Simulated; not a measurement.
# C4H8O2Zn: the cost of one run

Method: DFT B3LYP, Gaussian basis def2-svp, and further levels as typed in the inputs.

**1. The system as given**

Bond lengths (14 of 15 bonds, heavy atoms first): C1–O2 1.265 Å, C1–O3 1.265 Å, C1–C4 1.510 Å, O2–Zn8 2.141 Å, O3–Zn8 2.141 Å, Zn8–C9 1.950 Å, C9–C10 1.530 Å, C4–H5 1.090 Å, C4–H6 1.090 Å, C4–H7 1.090 Å, C9–H11 1.090 Å, C9–H12 1.090 Å, C10–H13 1.090 Å, C10–H14 1.090 Å. Angles (14 of 26 angles, heavy atoms first): C1–O2–Zn8 86.5°, O2–C1–O3 124.0°, O2–C1–C4 118.0°, O3–C1–C4 118.0°, C1–O3–Zn8 86.5°, O2–Zn8–O3 62.9°, O2–Zn8–C9 148.5°, O3–Zn8–C9 148.5°, Zn8–C9–C10 109.2°, C1–C4–H5 109.5°, C1–C4–H6 109.5°, C1–C4–H7 109.5°, Zn8–C9–H11 110.4°, Zn8–C9–H12 110.4°.

As a file:

```xyz
15

C     0.0000    0.0000    0.0000
O     1.1169    0.0000    0.5939
O    -1.1169    0.0000    0.5939
C     0.0000    0.0000   -1.5100
H     0.8811   -0.5286   -1.8739
H    -0.8983   -0.4987   -1.8739
H     0.0173    1.0273   -1.8739
Zn    0.0000    0.0000    2.4200
C     0.0000    0.0000    4.3700
C     1.4453    0.0000    4.8720
H    -0.4349    0.9242    4.7505
H    -0.4349   -0.9242    4.7505
H     1.5849   -0.8177    5.5791
H     2.1234   -0.1299    4.0286
H     1.6587    0.9476    5.3666
```

**2. Relaxing the atoms: C4H8O2Zn**

Contents of input.yaml:

```yaml
relax:
  f_tol: 0.001
  max_steps: 200
crystal:
  periodic: [false, false, false]
  atoms:
    - { symbol: C, position_ang: [0.0, 0.0, 0.0] }
    - { symbol: O, position_ang: [1.11693, 0.0, 0.59388] }
    - { symbol: O, position_ang: [-1.11693, 0.0, 0.59388] }
    - { symbol: C, position_ang: [0.0, 0.0, -1.51] }
    - { symbol: H, position_ang: [0.88106, -0.52863, -1.87385] }
    - { symbol: H, position_ang: [-0.89834, -0.4987, -1.87385] }
    - { symbol: H, position_ang: [0.01729, 1.02733, -1.87385] }
    - { symbol: Zn, position_ang: [0.0, 0.0, 2.42] }
    - { symbol: C, position_ang: [0.0, 0.0, 4.37] }
    - { symbol: C, position_ang: [1.44529, 0.0, 4.87205] }
    - { symbol: H, position_ang: [-0.43491, 0.92419, 4.75055] }
    - { symbol: H, position_ang: [-0.43491, -0.92419, 4.75055] }
    - { symbol: H, position_ang: [1.58486, -0.81775, 5.57908] }
    - { symbol: H, position_ang: [2.12344, -0.12986, 4.02863] }
    - { symbol: H, position_ang: [1.65867, 0.94762, 5.36661] }
basis:
  gaussian: { orbitals: def2-svp }
hamiltonian:
  xc: { name: B3LYP }
```

Run with:

```bash
> dft run input.yaml --threads 6 --pin off --max-ram 10240MiB --backend cpu --events-out ev --progress --plain --runs-dir out
```

**Question.** How long does this run take on 6 threads of Arm Neoverse N1, shared host, and how much memory does it need?

About 2.2 min, with a peak of 0.51 GiB.
